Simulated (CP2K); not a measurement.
# CH4BNO (SMILES NBC=O) at GFN1-xTB

What is the vertical singlet–triplet gap of CH4BNO at GFN1-xTB? 

The results are computed with CP2K 2026.2.

3 further runs of the same task are left out: 1 that didn't finish, 2 set aside as unsound or not needed.

## (1) The molecule

The species is CH4BNO (8 atoms), meant as a singlet with charge 0. As SMILES, `NBC=O`. The shape is that of a GFN2-xTB optimisation. This is one conformer, not always the lowest.

Bond lengths: N1–B2 1.374 Å, B2–C3 1.588 Å, C3–O4 1.210 Å, N1–H5 1.007 Å, N1–H6 1.007 Å, B2–H7 1.171 Å, C3–H8 1.122 Å. Angles: N1–B2–C3 119.9°, B2–C3–O4 128.5°, N1–B2–H7 120.8°, C3–B2–H7 119.3°, B2–N1–H5 124.0°, B2–N1–H6 123.4°, B2–C3–H8 113.8°, O4–C3–H8 117.8°, H5–N1–H6 112.6°.

## (2) Energy and forces at GFN1-xTB

molecule.inp reads:

```
&FORCE_EVAL
  METHOD QUICKSTEP
  &DFT
    ! Quickstep
    &QS
      METHOD XTB
      EPS_DEFAULT 1.0E-10
      &XTB
        GFN_TYPE 1
        CHECK_ATOMIC_CHARGES F
      &END XTB
    &END QS
    ! no periodic images
    &POISSON
      PERIODIC NONE
      POISSON_SOLVER ANALYTIC
    &END POISSON
    &SCF
      SCF_GUESS ATOMIC
      EPS_SCF 1.0E-06
      MAX_SCF 40
      &OT
        MINIMIZER DIIS
        PRECONDITIONER FULL_ALL
      &END OT
      &OUTER_SCF
        EPS_SCF 1.0E-06
        MAX_SCF 10
      &END OUTER_SCF
    &END SCF
    ! extra output
    &PRINT
      &MOMENTS
        PERIODIC F
        REFERENCE COM
        MAX_MOMENT 1
      &END MOMENTS
      &MO_CUBES
        NLUMO 5
        NHOMO -1
        WRITE_CUBE F
      &END MO_CUBES
      &HIRSHFELD OFF
      &END HIRSHFELD
    &END PRINT
  &END DFT
  &SUBSYS
    &CELL
      ABC 10.3 11.7 11.2
      PERIODIC NONE
    &END CELL
    &COORD
      UNIT bohr
      N     -1.2907774     1.9269726    -0.6889941
      B      0.4391912     0.0097510    -0.9569762
      C      0.9876465    -1.8435790     1.3377182
      O      2.2275336    -1.4505160     3.2172965
      H     -1.7565382     3.1403658    -2.0793034
      H     -2.1959940     2.3017620     0.9429544
      H      1.4718510    -0.3208188    -2.8855740
      H      0.1170874    -3.7639565     1.1128786
    &END COORD
    &TOPOLOGY
      &CENTER_COORDINATES
      &END CENTER_COORDINATES
    &END TOPOLOGY
  &END SUBSYS
  &PRINT
    &FORCES ON
    &END FORCES
  &END PRINT
&END FORCE_EVAL

&GLOBAL
  PROJECT_NAME molecule
  RUN_TYPE ENERGY_FORCE
  PRINT_LEVEL MEDIUM
&END GLOBAL
```

Launch:

```
OMP_NUM_THREADS=1 cp2k.psmp -i molecule.inp -o molecule.out
```

Output:

```text
CP2K| version string:                                       CP2K version 2026.2
[...]
 GLOBAL| Method name                                                        CP2K
[...]
 GLOBAL| Run type                                                   ENERGY_FORCE
[...]
                             - Atoms:                                          8
[...]
                             - Spherical basis functions:                     24
[...]
 Number of electrons:                                                         22
[...]
     1 OT DIIS     0.15E+00    0.0     0.19642590       -13.3639145023 -1.34E+01
[...]
    20 OT DIIS     0.15E+00    0.0     0.00000045       -13.5705882198 -2.65E-11
  *** SCF run converged in    20 steps ***
[...]
 TB_DIPOLE| Moment [Debye]         -2.74413471       1.29325112      -2.71108498
 TB_DIPOLE| Derivative [a.u.]       0.00000000       0.00000000       0.00000000
[...]
 ENERGY| Total FORCE_EVAL ( QS ) energy [hartree]            -13.570588219753416
 FORCES| Atomic forces [hartree/bohr]
 FORCES|   Atom     x               y               z               |f|
 FORCES|      1 -8.40919338E-03  9.31800844E-03  6.74484714E-04   1.25695960E-02
 FORCES|      2  4.20096049E-03 -5.80681648E-03  8.11720037E-03   1.08284869E-02
 FORCES|      3  8.99893500E-04 -3.58234372E-03  5.81156788E-03   6.88602324E-03
 FORCES|      4 -1.01260631E-03  3.26455494E-03 -4.16574653E-03   5.38851878E-03
 FORCES|      5  1.52757627E-03 -2.15853196E-03  8.77429906E-04   2.78615016E-03
 FORCES|      6  1.33166881E-03 -1.34942226E-03 -1.02736403E-03   2.15633001E-03
 FORCES|      7  2.62651684E-03 -6.62291199E-04 -7.19058674E-03   7.68386348E-03
 FORCES|      8 -1.16481621E-03  9.76842241E-04 -3.09698557E-03   3.44997640E-03
 FORCES| Sum    -3.15719673E-16 -1.80194401E-16 -1.16226473E-16
 FORCES| Total atomic force                                       3.81651054E-16
[...]
```

Run time: 0.81 s. Hardware: 1 thread of Arm Neoverse N1, shared host; peak memory 0.15 GiB.

## (3) The triplet

molecule.inp reads:

```
&GLOBAL
   PROJECT molecule
   RUN_TYPE ENERGY_FORCE
   PRINT_LEVEL MEDIUM
&END GLOBAL

&FORCE_EVAL
   METHOD QUICKSTEP
   &DFT
      MULTIPLICITY 3
      LSD T
      &QS
         METHOD XTB
         EPS_DEFAULT 1.0E-10
         &XTB
            GFN_TYPE 1
            CHECK_ATOMIC_CHARGES F
         &END XTB
      &END QS
      &POISSON
         PERIODIC NONE
         POISSON_SOLVER ANALYTIC
      &END POISSON
      &SCF
         SCF_GUESS ATOMIC
         EPS_SCF 1.0E-06
         MAX_SCF 150
         &DIAGONALIZATION
            ALGORITHM STANDARD
         &END DIAGONALIZATION
         &MIXING
            METHOD BROYDEN_MIXING
            ALPHA 0.2
            NBUFFER 8
         &END MIXING
      &END SCF
      &PRINT
         &MOMENTS
            PERIODIC F
            REFERENCE COM
            MAX_MOMENT 1
         &END MOMENTS
         &MO ON
            ENERGIES T
            OCCUPATION_NUMBERS T
            NDIGITS 6
            &EACH
               QS_SCF 0
            &END EACH
            ADD_LAST NUMERIC
         &END MO
         &HIRSHFELD OFF
         &END HIRSHFELD
      &END PRINT
   &END DFT
   &SUBSYS
      &CELL
         ABC 10.3 11.7 11.2
         PERIODIC NONE
      &END CELL
      &COORD
         UNIT bohr
         N     -1.2907774     1.9269726    -0.6889941
         B      0.4391912     0.0097510    -0.9569762
         C      0.9876465    -1.8435790     1.3377182
         O      2.2275336    -1.4505160     3.2172965
         H     -1.7565382     3.1403658    -2.0793034
         H     -2.1959940     2.3017620     0.9429544
         H      1.4718510    -0.3208188    -2.8855740
         H      0.1170874    -3.7639565     1.1128786
      &END COORD
      &TOPOLOGY
         &CENTER_COORDINATES
         &END CENTER_COORDINATES
      &END TOPOLOGY
   &END SUBSYS
   &PRINT
      &FORCES ON
      &END FORCES
   &END PRINT
&END FORCE_EVAL
```

Launch:

```
OMP_NUM_THREADS=1 cp2k.psmp -i molecule.inp > molecule.out 2>&1
```

Output:

```text
CP2K| version string:                                       CP2K version 2026.2
[...]
 GLOBAL| Method name                                                        CP2K
[...]
 GLOBAL| Run type                                                   ENERGY_FORCE
[...]
                             - Atoms:                                          8
[...]
                             - Spherical basis functions:                     24
[...]
 Number of electrons:                                                         12
[...]
     1 NoMix/Diag. 0.20E+00    0.0     0.79984094       -13.2396896382 -1.32E+01
[...]
    52 Broy./Diag. 0.20E+00    0.0     0.00000032       -13.4345933654  4.65E-06
  *** SCF run converged in    52 steps ***
[...]
 TB_DIPOLE| Moment [Debye]         -2.72959651       1.03047898      -2.77690948
 TB_DIPOLE| Derivative [a.u.]       0.00000000       0.00000000       0.00000000
[...]
 ENERGY| Total FORCE_EVAL ( QS ) energy [hartree]            -13.434593251768302
 FORCES| Atomic forces [hartree/bohr]
 FORCES|   Atom     x               y               z               |f|
 FORCES|      1 -1.10423791E-02  2.13134770E-02  9.28588444E-03   2.57376395E-02
 FORCES|      2  5.40355487E-03 -1.18892007E-02  1.56345463E-03   1.31527901E-02
 FORCES|      3 -4.40284685E-02 -3.05421347E-02 -6.15559136E-02   8.16116323E-02
 FORCES|      4  3.88124643E-02  2.57306421E-02  7.17358497E-02   8.55248821E-02
 FORCES|      5  3.96494332E-03 -2.03299524E-03  1.08223312E-03   4.58531065E-03
 FORCES|      6  9.48825665E-04 -1.65598560E-03 -1.48168704E-03   2.41618603E-03
 FORCES|      7 -1.81318826E-03 -8.74045986E-03 -8.64644872E-03   1.24275648E-02
 FORCES|      8  7.75424772E-03  7.81665693E-03 -1.19833725E-02   1.62735890E-02
 FORCES| Sum     4.77048956E-16  3.71230824E-16  1.54390389E-16
 FORCES| Total atomic force                                       6.23878532E-16
[...]
```

It took 0.67 s on 1 thread of Arm Neoverse N1, shared host; peak memory 0.15 GiB.

## (4) Outcome

At GFN1-xTB:

```
                                          quantity         value
                             singlet: total energy  -13.57059 Eh
singlet: dipole moment (from atomic charges alone)        4.07 D
                              singlet: HOMO energy     -11.28 eV
                        singlet: dispersion energy  -4.78 kJ/mol
                 singlet: largest force on an atom    0.646 eV/Å
                             triplet: total energy  -13.43459 Eh
triplet: dipole moment (from atomic charges alone)        4.03 D
       triplet: HOMO energy (highest over α and β)      -7.30 eV
                        triplet: dispersion energy  -4.78 kJ/mol
                 triplet: largest force on an atom    4.398 eV/Å
  vertical energy of the triplet above the singlet      3.701 eV
```

What this shows: The method runs without spin polarisation, so open shells lack the exchange term that lowers high spin: such gaps come out too high and can have the wrong sign. The largest force (singlet) is 0.65 eV/Å: the shape isn't a stationary point for this species at this level. At this shape the triplet lies 3.70 eV (85 kcal/mol) above the singlet. The dipole (singlet) comes from point charges on the atoms alone, without atomic dipoles, so it is partial. The dipole (triplet) comes from point charges on the atoms alone, without atomic dipoles, so it is partial.
